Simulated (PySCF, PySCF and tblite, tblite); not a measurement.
# C4H6BrN: conformers and averaged spectra

Which conformers does C4H6BrN (`N#CCCCBr`) populate, and what do their averaged NMR parameters look like?

Programs: PySCF 2.14.0 with density-fitted response routines of our own, and tblite 0.8.0. All values are computed, except where a source is named. Atoms count from 0 throughout.

### 1 The starting structure

12 atoms, charge 0, multiplicity 1; geometry from: MMFF94s geometry.

Bonds of the start (Å): C1–C2 1.47, C2–C3 1.54, C2–H6 1.10, C2–H7 1.09, C3–C4 1.51, C3–H8 1.10, C3–H9 1.11, C4–Br5 1.94, C4–H10 1.10, C4–H11 1.10, N0–C1 1.16.

### 2 GFN2-xTB relaxation, conformer 1

The job: settings as JSON, then the geometry in Å.

```
{"job": {"xc": "GFN2-xTB", "basis": "xTB", "kind": "relax"}, "charge": 0, "multiplicity": 1}
N      2.465900     0.614600    -1.420800
C      1.804000     0.354900    -0.505600
C      0.980700    -0.000600     0.663200
C     -0.333500    -0.672700     0.228100
C     -1.283800     0.202600    -0.553200
Br    -2.086800     1.568700     0.571600
H      0.771700     0.899600     1.255900
H      1.536900    -0.679900     1.309800
H     -0.084700    -1.562600    -0.373000
H     -0.844200    -1.056500     1.138800
H     -0.800300     0.716800    -1.395200
H     -2.124600    -0.385600    -0.945600
```

Launch:

```console
> OMP_NUM_THREADS=1 python ens_run.py task.json out
```

One launch serves the whole session.

Log:

```text
step      E/eV     max force
  0    -505.79727    2.126
  1    -505.77147    5.027
  2    -505.84114    0.520
  3    -505.84830    0.366
  4    -505.85507    0.174
  5    -505.85817    0.129
  6    -505.85956    0.108
  7    -505.86075    0.094
  8    -505.86161    0.091
  9    -505.86266    0.115
 10    -505.86405    0.136
 11    -505.86575    0.127
 12    -505.86729    0.089
 13    -505.86842    0.093
 14    -505.86925    0.097
 15    -505.86994    0.074
 16    -505.87044    0.061
 17    -505.87078    0.048
 18    -505.87105    0.054
 19    -505.87128    0.044
 20    -505.87145    0.038
 21    -505.87145    0.038
 22    -505.87151    0.036
 23    -505.87154    0.158
 24    -505.87168    0.040
 25    -505.87172    0.026
 26    -505.87183    0.018
 27    -505.87192    0.029
 28    -505.87199    0.027
 29    -505.87204    0.019
 30    -505.87210    0.017
 31    -505.87215    0.021
 32    -505.87220    0.024
 33    -505.87224    0.022
 34    -505.87227    0.014
 35    -505.87231    0.018
 36    -505.87235    0.021
 37    -505.87240    0.022
 38    -505.87245    0.019
 39    -505.87251    0.021
 40    -505.87256    0.021
 41    -505.87260    0.021
 42    -505.87264    0.018
 43    -505.87268    0.016
 44    -505.87271    0.021
 45    -505.87275    0.028
 46    -505.87279    0.028
 47    -505.87284    0.017
 48    -505.87289    0.017
 49    -505.87293    0.018
 50    -505.87298    0.028
 51    -505.87304    0.028
 52    -505.87311    0.022
 53    -505.87316    0.016
 54    -505.87318    0.011
 55    -505.87319    0.010
 56    -505.87320    0.009
 57    -505.87321    0.008
 58    -505.87322    0.009
 59    -505.87323    0.010
 60    -505.87325    0.012
 61    -505.87327    0.014
 62    -505.87329    0.011
 63    -505.87330    0.012
 64    -505.87330    0.009
 65    -505.87331    0.006
 66    -505.87331    0.004
 67    -505.87331    0.002
```

Gain 0.076 eV; displacement 0.08 Å root mean square.

**GFN2-xTB relaxation, conformer 2**

The job: settings as JSON, then the geometry in Å.

```
{"job": {"xc": "GFN2-xTB", "basis": "xTB", "kind": "relax"}, "charge": 0, "multiplicity": 1}
N     -2.221200     1.870300     0.232700
C     -1.740900     0.859600    -0.030900
C     -1.084100    -0.427700    -0.344900
C      0.245100    -0.588000     0.359300
C      1.294600     0.393500    -0.107100
Br     2.992100     0.014400     0.751900
H     -0.950600    -0.501400    -1.435800
H     -1.753300    -1.238900    -0.050000
H      0.111700    -0.498700     1.453400
H      0.596100    -1.620600     0.196900
H      1.469800     0.311400    -1.192100
H      1.041800     1.425400     0.140700
```

Log:

```text
step      E/eV     max force
  0    -505.79223    1.226
  1    -505.82297    1.380
  2    -505.80977    2.169
  3    -505.83371    0.250
  4    -505.83636    0.190
  5    -505.84062    0.166
  6    -505.84139    0.083
  7    -505.84197    0.062
  8    -505.84225    0.067
  9    -505.84258    0.049
 10    -505.84293    0.057
 11    -505.84335    0.055
 12    -505.84369    0.064
 13    -505.84397    0.049
 14    -505.84425    0.047
 15    -505.84460    0.054
 16    -505.84501    0.059
 17    -505.84538    0.053
 18    -505.84568    0.039
 19    -505.84568    0.039
 20    -505.84582    0.036
 21    -505.84585    0.284
 22    -505.84617    0.090
 23    -505.84624    0.025
 24    -505.84629    0.028
 25    -505.84642    0.061
 26    -505.84648    0.047
 27    -505.84657    0.020
 28    -505.84664    0.026
 29    -505.84670    0.035
 30    -505.84676    0.027
 31    -505.84683    0.022
 32    -505.84694    0.030
 33    -505.84706    0.049
 34    -505.84717    0.048
 35    -505.84729    0.027
 36    -505.84743    0.043
 37    -505.84759    0.052
 38    -505.84773    0.046
 39    -505.84782    0.031
 40    -505.84788    0.023
 41    -505.84793    0.036
 42    -505.84798    0.034
 43    -505.84801    0.018
 44    -505.84804    0.014
 45    -505.84806    0.019
 46    -505.84808    0.019
 47    -505.84809    0.014
 48    -505.84810    0.010
 49    -505.84810    0.014
 50    -505.84812    0.018
 51    -505.84813    0.016
 52    -505.84814    0.009
 53    -505.84815    0.008
 54    -505.84815    0.014
 55    -505.84816    0.014
 56    -505.84817    0.008
 57    -505.84817    0.004
 58    -505.84817    0.005
 59    -505.84817    0.007
 60    -505.84817    0.005
 61    -505.84818    0.005
 62    -505.84818    0.006
 63    -505.84818    0.008
 64    -505.84818    0.004
 65    -505.84818    0.003
```

Relaxing gained 0.056 eV and moved the atoms by 0.07 Å on average (rms).

**GFN2-xTB relaxation, conformer 3**

The job: settings as JSON, then the geometry in Å.

```
{"job": {"xc": "GFN2-xTB", "basis": "xTB", "kind": "relax"}, "charge": 0, "multiplicity": 1}
N     -3.291200     0.501200    -0.193500
C     -2.239100     0.147100     0.079800
C     -0.873600    -0.322300     0.440400
C      0.166000     0.363700    -0.458100
C      1.570900    -0.174900    -0.207600
Br     2.272200     0.433500     1.490400
H     -0.828800    -1.403500     0.310400
H     -0.686800    -0.099200     1.498200
H     -0.086900     0.174100    -1.500500
H      0.131500     1.442800    -0.300900
H      1.608300    -1.267600    -0.213400
H      2.258600     0.204400    -0.971300
```

Log:

```text
step      E/eV     max force
  0    -505.79127    1.217
  1    -505.81302    1.806
  2    -505.81607    1.363
  3    -505.83276    0.209
  4    -505.83545    0.163
  5    -505.83850    0.111
  6    -505.83923    0.082
  7    -505.83993    0.059
  8    -505.84019    0.054
  9    -505.84052    0.053
 10    -505.84088    0.061
 11    -505.84133    0.056
 12    -505.84178    0.064
 13    -505.84227    0.063
 14    -505.84284    0.069
 15    -505.84342    0.063
 16    -505.84387    0.058
 17    -505.84416    0.046
 18    -505.84442    0.045
 19    -505.84473    0.052
 20    -505.84507    0.048
 21    -505.84539    0.051
 22    -505.84568    0.047
 23    -505.84599    0.060
 24    -505.84632    0.057
 25    -505.84660    0.043
 26    -505.84677    0.030
 27    -505.84677    0.030
 28    -505.84684    0.025
 29    -505.84699    0.106
 30    -505.84695    0.178
 31    -505.84709    0.025
 32    -505.84713    0.020
 33    -505.84724    0.055
 34    -505.84728    0.037
 35    -505.84730    0.011
 36    -505.84731    0.018
 37    -505.84733    0.027
 38    -505.84734    0.020
 39    -505.84736    0.013
 40    -505.84737    0.015
 41    -505.84739    0.022
 42    -505.84740    0.018
 43    -505.84741    0.007
 44    -505.84742    0.009
 45    -505.84743    0.015
 46    -505.84743    0.014
 47    -505.84744    0.007
 48    -505.84745    0.009
 49    -505.84745    0.017
 50    -505.84746    0.021
 51    -505.84747    0.018
 52    -505.84748    0.009
 53    -505.84749    0.009
 54    -505.84750    0.011
 55    -505.84750    0.010
 56    -505.84751    0.004
 57    -505.84751    0.004
```

Gain 0.056 eV; displacement 0.07 Å root mean square.

### 3 GFN2-xTB relaxation, conformer 4

The job: settings as JSON, then the geometry in Å.

```
{"job": {"xc": "GFN2-xTB", "basis": "xTB", "kind": "relax"}, "charge": 0, "multiplicity": 1}
N      3.183200    -0.017200    -1.102300
C      2.214500    -0.007100    -0.453000
C      1.021300    -0.011800     0.396400
C     -0.252100     0.011000    -0.473300
C     -1.497200     0.005200     0.412500
Br    -3.089700     0.021300    -0.720300
H      1.026000     0.873400     1.044900
H      1.020800    -0.888200     1.044600
H     -0.242100     0.881900    -1.118300
H     -0.262000    -0.873000    -1.123300
H     -1.565700    -0.890500     1.027100
H     -1.555700     0.894300     1.038900
```

Log:

```text
step      E/eV     max force
  0    -505.75390    2.995
  1    -505.60831    8.623
  2    -505.80117    0.706
  3    -505.80704    0.341
  4    -505.81452    0.253
  5    -505.81581    0.127
  6    -505.81695    0.061
  7    -505.81726    0.065
  8    -505.81749    0.037
  9    -505.81749    0.037
 10    -505.81755    0.083
 11    -505.81770    0.035
 12    -505.81777    0.027
 13    -505.81790    0.024
 14    -505.81796    0.026
 15    -505.81804    0.024
 16    -505.81809    0.020
 17    -505.81813    0.018
 18    -505.81816    0.014
 19    -505.81817    0.009
 20    -505.81818    0.009
 21    -505.81819    0.008
 22    -505.81819    0.008
 23    -505.81820    0.005
 24    -505.81820    0.004
```

The energy fell by 0.064 eV, and the atoms moved 0.02 Å (root mean square).

**GFN2-xTB relaxation, conformer 5**

The job: settings as JSON, then the geometry in Å.

```
{"job": {"xc": "GFN2-xTB", "basis": "xTB", "kind": "relax"}, "charge": 0, "multiplicity": 1}
N      1.984000     1.835300     1.220400
C      1.539400     0.844300     0.807500
C      1.043700    -0.443900     0.313900
C     -0.081100    -0.275600    -0.735800
C     -1.463400    -0.054000    -0.123800
Br    -1.750500     1.802900     0.357000
H      0.698000    -1.066200     1.138500
H      1.876100    -0.967900    -0.156900
H      0.177500     0.491500    -1.457200
H     -0.134700    -1.229900    -1.278700
H     -2.240600    -0.275100    -0.872600
H     -1.647100    -0.662100     0.761800
```

Log:

```text
step      E/eV     max force
  0    -505.66328    2.520
  1    -505.58186    6.935
  2    -505.71223    0.531
  3    -505.71880    0.283
  4    -505.72710    0.250
  5    -505.72941    0.149
  6    -505.73092    0.097
  7    -505.73173    0.105
  8    -505.73229    0.072
  9    -505.73274    0.057
 10    -505.73331    0.065
 11    -505.73400    0.087
 12    -505.73477    0.099
 13    -505.73559    0.085
 14    -505.73651    0.080
 15    -505.73746    0.085
 16    -505.73832    0.081
 17    -505.73903    0.074
 18    -505.73960    0.077
 19    -505.74004    0.065
 20    -505.74033    0.041
 21    -505.74051    0.041
 22    -505.74066    0.037
 23    -505.74066    0.037
 24    -505.74073    0.046
 25    -505.74080    0.108
 26    -505.74093    0.027
 27    -505.74099    0.036
 28    -505.74121    0.078
 29    -505.74137    0.061
 30    -505.74152    0.037
 31    -505.74166    0.039
 32    -505.74183    0.069
 33    -505.74197    0.058
 34    -505.74206    0.025
 35    -505.74212    0.022
 36    -505.74218    0.035
 37    -505.74223    0.036
 38    -505.74228    0.026
 39    -505.74232    0.027
 40    -505.74237    0.038
 41    -505.74243    0.044
 42    -505.74248    0.034
 43    -505.74252    0.018
 44    -505.74255    0.036
 45    -505.74259    0.042
 46    -505.74262    0.028
 47    -505.74264    0.012
 48    -505.74265    0.015
 49    -505.74267    0.031
 50    -505.74270    0.040
 51    -505.74274    0.034
 52    -505.74276    0.017
 53    -505.74278    0.012
 54    -505.74279    0.018
 55    -505.74281    0.016
 56    -505.74282    0.010
 57    -505.74283    0.010
 58    -505.74284    0.021
 59    -505.74286    0.025
 60    -505.74288    0.018
 61    -505.74289    0.013
 62    -505.74291    0.018
 63    -505.74294    0.036
 64    -505.74299    0.053
 65    -505.74307    0.054
 66    -505.74318    0.035
 67    -505.74329    0.032
 68    -505.74339    0.039
 69    -505.74349    0.046
 70    -505.74358    0.040
 71    -505.74368    0.030
 72    -505.74379    0.029
 73    -505.74390    0.035
 74    -505.74399    0.029
 75    -505.74406    0.021
 76    -505.74412    0.030
 77    -505.74416    0.030
 78    -505.74424    0.043
 79    -505.74434    0.043
 80    -505.74451    0.026
 81    -505.74460    0.023
 82    -505.74466    0.029
 83    -505.74469    0.025
 84    -505.74472    0.018
 85    -505.74474    0.015
 86    -505.74475    0.011
 87    -505.74476    0.014
 88    -505.74476    0.007
 89    -505.74477    0.010
 90    -505.74478    0.007
 91    -505.74478    0.003
```

Hardware: 1 thread of Arm Neoverse V1, shared host.

Relaxing gained 0.082 eV and moved the atoms by 0.16 Å on average (rms).

### 4 Shieldings, conformer 1: PBE0/pcSseg-1

The job: settings as JSON, then the geometry in Å.

```
{"job": {"xc": "PBE0", "basis": "pcSseg-1", "kind": "nmr", "pop": true}, "charge": 0, "multiplicity": 1}
N      2.329339     0.678512    -1.405971
C      1.736230     0.381800    -0.475260
C      0.955889    -0.007876     0.672239
C     -0.330363    -0.722672     0.239438
C     -1.248711     0.182888    -0.562109
Br    -1.942400     1.647169     0.537399
H      0.713039     0.888705     1.251452
H      1.563043    -0.667905     1.297254
H     -0.077573    -1.584618    -0.384894
H     -0.851410    -1.086333     1.128036
H     -0.724880     0.647528    -1.397281
H     -2.121006    -0.357882    -0.926331
```

Log:

```text
coarse grid: 48008 points
cycle   1  E = -2784.0307272104  dE = -5.892e-01  |g| = 7.805e-01  |ddm| = 3.148e+00
cycle   2  E = -2783.9158193003  dE =  1.149e-01  |g| = 9.053e-01  |ddm| = 1.038e+00
cycle   3  E = -2784.0393519271  dE = -1.235e-01  |g| = 4.519e-01  |ddm| = 9.018e-01
cycle   4  E = -2784.0815515235  dE = -4.220e-02  |g| = 5.091e-02  |ddm| = 2.751e-01
cycle   5  E = -2784.0818810346  dE = -3.295e-04  |g| = 1.358e-02  |ddm| = 4.540e-02
cycle   6  E = -2784.0819246599  dE = -4.363e-05  |g| = 2.973e-03  |ddm| = 1.484e-02
cycle   7  E = -2784.0819265216  dE = -1.862e-06  |g| = 9.070e-04  |ddm| = 2.993e-03
final grid: 101136 points
cycle   8  E = -2784.0819322135  dE =  1.703e-07  |g| = 1.298e-03  |ddm| = 2.154e-03
cycle   9  E = -2784.0819314323  dE =  7.813e-07  |g| = 2.269e-03  |ddm| = 2.456e-03
cycle  10  E = -2784.0819325750  dE = -1.143e-06  |g| = 4.189e-04  |ddm| = 1.621e-03
cycle  11  E = -2784.0819326118  dE = -3.680e-08  |g| = 5.719e-05  |ddm| = 3.046e-04
cycle  12  E = -2784.0819326125  dE = -6.967e-10  |g| = 4.416e-06  |ddm| = 5.638e-05
converged SCF energy = -2784.0819326125

GIAO shielding tensors (ppm)
atom      isotropic    diamagn.    paramagn.     s11        s22        s33       span
  0 N      -33.670     339.653    -373.323   -209.417   -196.435    304.841    514.258
  1 C       63.621     260.858    -197.238    -54.123    -47.787    292.772    346.895
  2 C      171.906     248.653     -76.748    157.507    173.540    184.669     27.162
  3 C      152.482     247.053     -94.571    143.898    148.064    165.485     21.586
  4 C      141.824     246.411    -104.587    107.330    145.700    172.441     65.111
  5 Br    2357.002    3122.559    -765.558   1820.015   2221.850   3029.140   1209.125
  6 H       28.647      28.332       0.315     23.586     29.467     32.888      9.302
  7 H       29.425      27.589       1.836     23.728     27.662     36.885     13.157
  8 H       29.638      30.274      -0.636     24.504     27.627     36.784     12.280
  9 H       29.862      29.837       0.026     24.933     28.830     35.824     10.891
 10 H       27.709      29.870      -2.161     22.198     26.226     34.702     12.504
 11 H       27.909      28.672      -0.763     20.413     27.262     36.053     15.640
```

Wall time 19 s (1 thread of Arm Neoverse V1, shared host); peak memory 0.67 GiB.

In short: HOMO -8.20 eV, LUMO -0.25 eV; dipole 3.61 D.

### 5 Shieldings, conformer 2: PBE0/pcSseg-1

The job: settings as JSON, then the geometry in Å.

```
{"job": {"xc": "PBE0", "basis": "pcSseg-1", "kind": "nmr", "pop": false}, "charge": 0, "multiplicity": 1}
N     -2.089113     1.884240     0.213854
C     -1.661074     0.855427    -0.038632
C     -1.097188    -0.436006    -0.344978
C      0.249299    -0.634302     0.364342
C      1.263158     0.394132    -0.105684
Br     2.981848     0.114896     0.778312
H     -0.973628    -0.511178    -1.429633
H     -1.803615    -1.205892    -0.023355
H      0.111436    -0.544795     1.444770
H      0.617914    -1.640854     0.153020
H      1.453692     0.314958    -1.176166
H      0.948470     1.408688     0.138124
```

Log:

```text
coarse grid: 48008 points
cycle   1  E = -2784.0271743763  dE = -5.890e-01  |g| = 7.831e-01  |ddm| = 3.160e+00
cycle   2  E = -2783.9054198609  dE =  1.218e-01  |g| = 9.232e-01  |ddm| = 1.075e+00
cycle   3  E = -2784.0374669601  dE = -1.320e-01  |g| = 4.524e-01  |ddm| = 9.222e-01
cycle   4  E = -2784.0795980111  dE = -4.213e-02  |g| = 5.150e-02  |ddm| = 2.727e-01
cycle   5  E = -2784.0799265949  dE = -3.286e-04  |g| = 1.418e-02  |ddm| = 4.754e-02
cycle   6  E = -2784.0799736617  dE = -4.707e-05  |g| = 3.152e-03  |ddm| = 1.575e-02
cycle   7  E = -2784.0799757901  dE = -2.128e-06  |g| = 1.056e-03  |ddm| = 3.305e-03
final grid: 101136 points
cycle   8  E = -2784.0799543253  dE =  2.839e-07  |g| = 1.539e-03  |ddm| = 2.275e-03
cycle   9  E = -2784.0799532788  dE =  1.047e-06  |g| = 2.628e-03  |ddm| = 2.992e-03
cycle  10  E = -2784.0799548608  dE = -1.582e-06  |g| = 4.556e-04  |ddm| = 1.933e-03
cycle  11  E = -2784.0799549051  dE = -4.431e-08  |g| = 6.081e-05  |ddm| = 3.259e-04
cycle  12  E = -2784.0799549058  dE = -7.099e-10  |g| = 4.569e-06  |ddm| = 5.922e-05
converged SCF energy = -2784.0799549058

GIAO shielding tensors (ppm)
atom      isotropic    diamagn.    paramagn.     s11        s22        s33       span
  0 N      -35.235     339.600    -374.835   -206.385   -199.080    299.758    506.143
  1 C       64.224     260.998    -196.774    -53.478    -46.429    292.579    346.057
  2 C      169.285     248.639     -79.353    157.563    169.098    181.196     23.633
  3 C      152.176     247.625     -95.449    133.903    149.527    173.098     39.195
  4 C      143.422     245.907    -102.485    111.439    143.598    175.229     63.789
  5 Br    2294.192    3121.117    -826.925   1797.215   2052.336   3033.024   1235.809
  6 H       29.642      28.951       0.691     25.281     28.255     35.388     10.107
  7 H       29.197      27.546       1.651     23.765     27.531     36.295     12.529
  8 H       29.615      30.393      -0.778     24.574     30.641     33.629      9.055
  9 H       29.752      30.077      -0.325     24.108     30.783     34.366     10.258
 10 H       28.456      29.287      -0.831     21.253     28.975     35.141     13.888
 11 H       27.758      29.733      -1.975     20.463     27.753     35.056     14.593
```

Run time: 16 s. Hardware: 1 thread of Arm Neoverse V1, shared host; peak memory 0.7 GiB.

Key values: HOMO -8.13 eV, LUMO -0.31 eV; dipole 3.56 D.

### 6 Shieldings, conformer 3: PBE0/pcSseg-1

The job: settings as JSON, then the geometry in Å.

```
{"job": {"xc": "PBE0", "basis": "pcSseg-1", "kind": "nmr", "pop": false}, "charge": 0, "multiplicity": 1}
N     -3.251238     0.508005    -0.149864
C     -2.203062     0.143424     0.121325
C     -0.871937    -0.307637     0.439150
C      0.156344     0.342172    -0.493700
C      1.563724    -0.157610    -0.226193
Br     2.182059     0.343063     1.565855
H     -0.843558    -1.397484     0.341444
H     -0.656907    -0.047053     1.480185
H     -0.093694     0.108888    -1.532930
H      0.118777     1.427860    -0.375438
H      1.623639    -1.244723    -0.273121
H      2.277052     0.280408    -0.922740
```

Log:

```text
coarse grid: 48008 points
cycle   1  E = -2784.0289807698  dE = -5.913e-01  |g| = 7.821e-01  |ddm| = 3.179e+00
cycle   2  E = -2783.9124609908  dE =  1.165e-01  |g| = 9.102e-01  |ddm| = 1.105e+00
cycle   3  E = -2784.0388886971  dE = -1.264e-01  |g| = 4.506e-01  |ddm| = 9.553e-01
cycle   4  E = -2784.0808376457  dE = -4.195e-02  |g| = 5.145e-02  |ddm| = 2.827e-01
cycle   5  E = -2784.0811887900  dE = -3.511e-04  |g| = 1.390e-02  |ddm| = 4.671e-02
cycle   6  E = -2784.0812342952  dE = -4.551e-05  |g| = 3.054e-03  |ddm| = 1.317e-02
cycle   7  E = -2784.0812358752  dE = -1.580e-06  |g| = 8.787e-04  |ddm| = 2.792e-03
final grid: 101136 points
cycle   8  E = -2784.0812432891  dE =  1.968e-07  |g| = 1.379e-03  |ddm| = 2.404e-03
cycle   9  E = -2784.0812423215  dE =  9.676e-07  |g| = 2.534e-03  |ddm| = 3.038e-03
cycle  10  E = -2784.0812436385  dE = -1.317e-06  |g| = 4.419e-04  |ddm| = 1.921e-03
cycle  11  E = -2784.0812436758  dE = -3.731e-08  |g| = 4.290e-05  |ddm| = 3.317e-04
cycle  12  E = -2784.0812436762  dE = -4.202e-10  |g| = 7.062e-06  |ddm| = 3.902e-05
converged SCF energy = -2784.0812436762

GIAO shielding tensors (ppm)
atom      isotropic    diamagn.    paramagn.     s11        s22        s33       span
  0 N      -31.926     339.586    -371.512   -199.380   -198.375    301.978    501.358
  1 C       63.406     258.623    -195.217    -55.209    -49.212    294.639    349.849
  2 C      170.454     248.162     -77.708    154.972    172.696    183.694     28.722
  3 C      151.717     247.455     -95.738    140.516    145.473    169.163     28.647
  4 C      139.787     244.786    -104.998    107.054    147.072    165.236     58.182
  5 Br    2339.764    3122.207    -782.443   1827.531   2179.857   3011.905   1184.374
  6 H       29.835      28.562       1.272     24.320     29.825     35.359     11.039
  7 H       28.659      27.886       0.773     21.930     30.406     33.640     11.710
  8 H       29.560      30.466      -0.906     24.242     28.492     35.946     11.704
  9 H       29.668      30.263      -0.596     25.307     29.457     34.239      8.932
 10 H       28.384      28.657      -0.273     21.908     27.512     35.733     13.825
 11 H       27.815      28.048      -0.233     20.401     27.376     35.669     15.269
```

It took 16 s on 1 thread of Arm Neoverse V1, shared host; peak memory 0.7 GiB.

In short: HOMO -8.31 eV, LUMO -0.38 eV; dipole 3.64 D.

(Continued in part 2 of 2.)
